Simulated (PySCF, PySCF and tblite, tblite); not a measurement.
**PhCF(CH3)2 (C9H11F): conformers and averaged spectra**

Which conformers does PhCF(CH3)2 (C9H11F) (`CC(C)(F)c1ccccc1`) populate, and what do their averaged NMR parameters look like?

Computed with tblite 0.8.0 (tight binding) and PySCF 2.14.0 (DFT, with response routines of our own); each step states its level. Atoms count from 0 throughout.

## (1) The starting structure

21 atoms, charge 0, multiplicity 1; geometry from: MMFF94s geometry.

Bonds of the start (Å): C0–C1 1.53, C0–H10 1.11, C0–H11 1.09, C0–H12 1.10, C1–C2 1.51, C1–C4 1.52, C1–F3 1.37, C2–H13 1.10, C2–H14 1.11, C2–H15 1.11, C4–C5 1.40, C4–C9 1.40, C5–C6 1.40, C5–H16 1.08, C6–C7 1.40, C6–H17 1.09, C7–C8 1.39, C7–H18 1.08, C8–C9 1.41, C8–H19 1.09, C9–H20 1.09.

## (2) GFN2-xTB relaxation, conformer 1

The job: settings as JSON, then the geometry in Å.

```
{"job": {"xc": "GFN2-xTB", "basis": "xTB", "kind": "relax"}, "charge": 0, "multiplicity": 1}
C     -1.855300    -0.108200     1.426000
C     -1.328400    -0.450700     0.029600
C     -2.074200     0.305900    -1.042400
F     -1.620000    -1.775700    -0.165800
C      0.172600    -0.195600    -0.042300
C      1.047400    -1.258900    -0.308900
C      2.430200    -1.041800    -0.396500
C      2.955200     0.240700    -0.219700
C      2.097500     1.300900     0.032500
C      0.710400     1.091000     0.122500
H     -2.927000    -0.373200     1.501100
H     -1.342700    -0.680000     2.202600
H     -1.765900     0.960700     1.670200
H     -1.711300     0.034200    -2.043700
H     -1.994500     1.403600    -0.933600
H     -3.150800     0.053200    -1.008700
H      0.665300    -2.263300    -0.437800
H      3.094000    -1.886200    -0.592100
H      4.020400     0.404400    -0.285400
H      2.502700     2.305800     0.169400
H      0.065300     1.950300     0.322600
```

Started as:

```console
$ OMP_NUM_THREADS=1 python ens_run.py task.json out
```

This one command runs the whole study; its stages follow in the order run.

The program printed:

```text
step      E/eV     max force
  0    -805.57057    1.338
  1    -805.64492    0.401
  2    -805.66074    0.319
  3    -805.66900    0.301
  4    -805.67527    0.174
  5    -805.67743    0.104
  6    -805.67902    0.111
  7    -805.68056    0.113
  8    -805.68178    0.077
  9    -805.68247    0.075
 10    -805.68295    0.058
 11    -805.68336    0.057
 12    -805.68371    0.046
 13    -805.68396    0.040
 14    -805.68396    0.040
 15    -805.68407    0.030
 16    -805.68435    0.026
 17    -805.68443    0.025
 18    -805.68465    0.030
 19    -805.68480    0.028
 20    -805.68495    0.037
 21    -805.68511    0.037
 22    -805.68529    0.029
 23    -805.68544    0.029
 24    -805.68556    0.027
 25    -805.68565    0.029
 26    -805.68574    0.026
 27    -805.68580    0.019
 28    -805.68584    0.013
 29    -805.68587    0.008
 30    -805.68588    0.007
 31    -805.68589    0.006
 32    -805.68589    0.008
 33    -805.68590    0.006
 34    -805.68591    0.005
 35    -805.68591    0.004
 36    -805.68591    0.004
```

Gain 0.115 eV; displacement 0.04 Å root mean square.

## (3) Shieldings, conformer 1: mPW1PW91/pcSseg-1 in cyclohexane

The job: settings as JSON, then the geometry in Å.

```
{"job": {"xc": "mPW1PW91", "basis": "pcSseg-1", "solvent": "cyclohexane", "kind": "nmr", "pop": true}, "charge": 0, "multiplicity": 1}
C     -1.846699    -0.098200     1.437016
C     -1.320030    -0.434835     0.042643
C     -2.067078     0.324570    -1.052902
F     -1.584407    -1.791384    -0.164294
C      0.174644    -0.208656    -0.051116
C      1.045015    -1.259393    -0.305682
C      2.408741    -1.037122    -0.388375
C      2.918543     0.237191    -0.217962
C      2.056125     1.290487     0.036297
C      0.693895     1.069907     0.119329
H     -2.902955    -0.350302     1.498603
H     -1.305022    -0.675429     2.183032
H     -1.718727     0.958926     1.646538
H     -1.678436     0.038780    -2.027817
H     -1.945146     1.395198    -0.923715
H     -3.125406     0.076936    -1.011788
H      0.652942    -2.255797    -0.439683
H      3.073035    -1.865230    -0.587042
H      3.982457     0.410841    -0.282589
H      2.445807     2.289021     0.170641
H      0.033781     1.901435     0.318395
```

The program printed:

```text
coarse grid: 17680 points
cycle   1  E = -449.1300248275  dE =  1.496e+00  |g| = 6.181e-01  |ddm| = 4.287e+00
cycle   2  E = -449.1028550013  dE =  2.717e-02  |g| = 7.803e-01  |ddm| = 1.238e+00
cycle   3  E = -449.2089968990  dE = -1.061e-01  |g| = 9.893e-02  |ddm| = 6.779e-01
cycle   4  E = -449.2107899219  dE = -1.793e-03  |g| = 3.739e-02  |ddm| = 1.242e-01
cycle   5  E = -449.2110921885  dE = -3.023e-04  |g| = 1.212e-02  |ddm| = 4.833e-02
cycle   6  E = -449.2111282821  dE = -3.609e-05  |g| = 3.472e-03  |ddm| = 1.341e-02
cycle   7  E = -449.2111312091  dE = -2.927e-06  |g| = 4.834e-04  |ddm| = 3.397e-03
final grid: 171568 points
cycle   8  E = -449.2813019331  dE = -7.280e-05  |g| = 6.908e-03  |ddm| = 7.123e-02
cycle   9  E = -449.2813002900  dE =  1.643e-06  |g| = 7.718e-03  |ddm| = 1.546e-02
cycle  10  E = -449.2813142350  dE = -1.394e-05  |g| = 1.125e-03  |ddm| = 7.701e-03
cycle  11  E = -449.2813144297  dE = -1.947e-07  |g| = 3.145e-04  |ddm| = 1.335e-03
cycle  12  E = -449.2813144463  dE = -1.658e-08  |g| = 9.747e-05  |ddm| = 3.085e-04
cycle  13  E = -449.2813144485  dE = -2.173e-09  |g| = 3.772e-05  |ddm| = 1.274e-04
cycle  14  E = -449.2813144489  dE = -3.726e-10  |g| = 5.207e-06  |ddm| = 4.284e-05
converged SCF energy = -449.2813144489

GIAO shielding tensors (ppm)
atom      isotropic    diamagn.    paramagn.     s11        s22        s33       span
  0 C      153.790     249.136     -95.345    134.047    145.860    181.465     47.418
  1 C       86.720     239.040    -152.320     57.595     61.899    140.667     83.072
  2 C      153.797     249.137     -95.340    134.056    145.869    181.466     47.411
  3 F      356.058     477.473    -121.415    344.507    349.134    374.532     30.025
  4 C       32.639     264.634    -231.995    -55.487     -7.322    160.726    216.213
  5 C       58.066     247.843    -189.777    -47.276     37.243    184.230    231.505
  6 C       51.695     254.276    -202.581    -59.063     36.207    177.940    237.002
  7 C       53.731     254.025    -200.295    -55.568     38.259    178.501    234.069
  8 C       52.496     253.272    -200.776    -58.485     38.093    177.881    236.366
  9 C       56.576     252.654    -196.078    -47.433     42.011    175.150    222.583
 10 H       29.948      29.706       0.242     26.514     27.393     35.937      9.423
 11 H       30.086      30.645      -0.560     26.572     28.620     35.065      8.494
 12 H       30.185      31.228      -1.043     25.769     29.421     35.365      9.597
 13 H       30.085      30.644      -0.559     26.573     28.615     35.067      8.494
 14 H       30.182      31.228      -1.045     25.762     29.422     35.364      9.602
 15 H       29.948      29.706       0.243     26.515     27.394     35.936      9.421
 16 H       23.755      33.396      -9.641     18.955     22.273     30.038     11.083
 17 H       23.978      30.053      -6.075     20.393     24.559     26.981      6.588
 18 H       24.131      29.426      -5.295     20.709     25.100     26.585      5.876
 19 H       24.058      30.539      -6.481     20.465     24.496     27.213      6.748
 20 H       24.398      34.215      -9.817     20.374     22.445     30.374     10.000
```

It took 50 s on 1 thread of Arm Neoverse V2, shared host; peak memory 1.2 GiB.

Key values: HOMO -7.22 eV, LUMO -0.27 eV; dipole 1.90 D.

## (4) Single-point energy, conformer 1: PBE0/def2-SVP in cyclohexane

Changed since step 3:

```diff
@@ -1,2 +1,2 @@
-{"job": {"xc": "mPW1PW91", "basis": "pcSseg-1", "solvent": "cyclohexane", "kind": "nmr", "pop": true}, "charge": 0, "multiplicity": 1}
+{"job": {"xc": "PBE0", "basis": "def2-SVP", "solvent": "cyclohexane", "kind": "sp"}, "charge": 0, "multiplicity": 1}
 C     -1.846699    -0.098200     1.437016
```

The program printed:

```text
coarse grid: 17680 points
cycle   1  E = -448.4483191908  dE =  1.412e+00  |g| = 5.931e-01  |ddm| = 5.260e+00
cycle   2  E = -448.4219103847  dE =  2.641e-02  |g| = 7.399e-01  |ddm| = 1.422e+00
cycle   3  E = -448.5232633696  dE = -1.014e-01  |g| = 9.356e-02  |ddm| = 7.895e-01
cycle   4  E = -448.5249968091  dE = -1.733e-03  |g| = 3.578e-02  |ddm| = 1.450e-01
cycle   5  E = -448.5252917403  dE = -2.949e-04  |g| = 1.221e-02  |ddm| = 5.358e-02
cycle   6  E = -448.5253305393  dE = -3.880e-05  |g| = 2.887e-03  |ddm| = 1.546e-02
cycle   7  E = -448.5253326075  dE = -2.068e-06  |g| = 4.686e-04  |ddm| = 3.519e-03
final grid: 171568 points
cycle   8  E = -448.5933184292  dE = -6.175e-05  |g| = 9.144e-03  |ddm| = 7.224e-02
cycle   9  E = -448.5933141577  dE =  4.272e-06  |g| = 1.052e-02  |ddm| = 2.303e-02
cycle  10  E = -448.5933401365  dE = -2.598e-05  |g| = 1.512e-03  |ddm| = 1.224e-02
cycle  11  E = -448.5933405591  dE = -4.226e-07  |g| = 2.762e-04  |ddm| = 1.899e-03
cycle  12  E = -448.5933405726  dE = -1.355e-08  |g| = 1.306e-04  |ddm| = 4.187e-04
cycle  13  E = -448.5933405771  dE = -4.427e-09  |g| = 3.489e-05  |ddm| = 1.924e-04
cycle  14  E = -448.5933405774  dE = -3.157e-10  |g| = 6.734e-06  |ddm| = 5.042e-05
converged SCF energy = -448.5933405774
```

Run time: 20 s. Hardware: 1 thread of Arm Neoverse V2, shared host; peak memory 0.83 GiB.

This run: HOMO -7.13 eV, LUMO -0.14 eV; dipole 1.78 D.

## (5) Averages: properties at mPW1PW91/pcSseg-1 in cyclohexane

The job: settings as JSON, then the geometry in Å.

```
{"job": {"study": "conf", "smiles": "CC(C)(F)c1ccccc1", "search": {"seed": 8408, "n_embed": 60, "ff_keep": 14, "window": 3.0, "nmax": 10, "temps": [200, 250, 298.15, 350, 400], "t_ref": 298.15, "order": 0.0005}, "level": {"nmr": {"xc": "mPW1PW91", "basis": "pcSseg-1", "solvent": "cyclohexane"}, "sp": {"xc": "PBE0", "basis": "def2-SVP", "solvent": "cyclohexane"}}, "kind": "conf"}, "charge": 0, "multiplicity": 1}
C     -1.846699    -0.098200     1.437016
C     -1.320030    -0.434835     0.042643
C     -2.067078     0.324570    -1.052902
F     -1.584407    -1.791384    -0.164294
C      0.174644    -0.208656    -0.051116
C      1.045015    -1.259393    -0.305682
C      2.408741    -1.037122    -0.388375
C      2.918543     0.237191    -0.217962
C      2.056125     1.290487     0.036297
C      0.693895     1.069907     0.119329
H     -2.902955    -0.350302     1.498603
H     -1.305022    -0.675429     2.183032
H     -1.718727     0.958926     1.646538
H     -1.678436     0.038780    -2.027817
H     -1.945146     1.395198    -0.923715
H     -3.125406     0.076936    -1.011788
H      0.652942    -2.255797    -0.439683
H      3.073035    -1.865230    -0.587042
H      3.982457     0.410841    -0.282589
H      2.445807     2.289021     0.170641
H      0.033781     1.901435     0.318395
```

The program printed:

```text
conformer  sym    E(xTB)   E(DFT)   G(298.15 K)  weight  dipole/D
    1     Cs      0.000    0.000    0.000   1.0000    1.777

mean shielding (ppm) by class
class atoms           200 K      250 K   298.15 K      350 K      400 K
  0 C  0,2          153.794    153.794    153.794    153.794    153.794
  1 C  1              86.72      86.72      86.72      86.72      86.72
  2 F  3            356.058    356.058    356.058    356.058    356.058
  3 C  4             32.639     32.639     32.639     32.639     32.639
  4 C  5,9           57.321     57.321     57.321     57.321     57.321
  5 C  6,8           52.096     52.096     52.096     52.096     52.096
  6 C  7             53.731     53.731     53.731     53.731     53.731
  7 H  10,11,12      30.072     30.072     30.072     30.072     30.072
  8 H  16,20         24.076     24.076     24.076     24.076     24.076
  9 H  17,19         24.018     24.018     24.018     24.018     24.018
 10 H  18            24.131     24.131     24.131     24.131     24.131
```

The search (ETKDG, MMFF94s, GFN2-xTB) embedded 60 structures, kept 1 distinct ones after the force field and 1 after xTB; 1 was carried on (window 3.0 kcal/mol at the search's own energies). Energies: PBE0/def2-SVP in cyclohexane with D3(BJ).

Conformer by conformer (298 K):

```
no.  group  mirror pair  ΔE xTB  ΔE DFT    ΔG  weight (%)  μ (D)  F3–C1–C4–C5 (°)     A, B, C (GHz)
  1     Cs           no    0.00    0.00  0.00       100.0   1.78                0  2.64, 0.96, 0.83
```

Energies in kcal/mol. ΔG holds xTB vibrations and rotation, symmetry numbers and mirror pairs.

Shifts against references run at the same level ($^{13}$C TMS 186.4, $^{1}$H TMS 31.75 ppm of shielding), by class of atoms, at 298 K:

```
                   atoms                                                    environment    average
                      C4                                    substituted aromatic carbon      153.8
                  C6, C8                                                    aromatic CH      134.3
                      C7                                                    aromatic CH      132.7
                  C5, C9                                                    aromatic CH      129.1
                      C1  fully substituted sp3 carbon bonded to F, on an aromatic ring       99.7
                  C0, C2                                                  methyl carbon       32.6
                H17, H19                                     hydrogen on an aromatic CH       7.74
                H16, H20                                     hydrogen on an aromatic CH       7.68
                     H18                                     hydrogen on an aromatic CH       7.62
H10, H11, H12 and 3 more                                    hydrogen on a methyl carbon       1.68
                      F3                                      fluorine on an sp3 carbon  356.1 (σ)
```

Effective distances for nuclear Overhauser effects, ⟨r⁻⁶⟩^(−1/6) over all pairs of two classes (Å): H17···H18 2.47; H16···H17 2.74; H10···H16 3.09.

## (6) Summary of results

| quantity | value |
| --- | --- |
| conformers | 1; the first in weight is no. 1 (Cs), 100 % at 298 K |
| root-mean-square dipole | 1.78 D |
| averaged $^{13}$C shifts (mPW1PW91/pcSseg-1 in cyclohexane) | 153.8, 134.3, 132.7, 129.1, 99.7, 32.6 ppm |
| averaged $^{1}$H shifts (mPW1PW91/pcSseg-1 in cyclohexane) | 7.74, 7.68, 7.62, 1.68 ppm |

**Reading.** The search found one conformer in the window, so the averages are its own values.
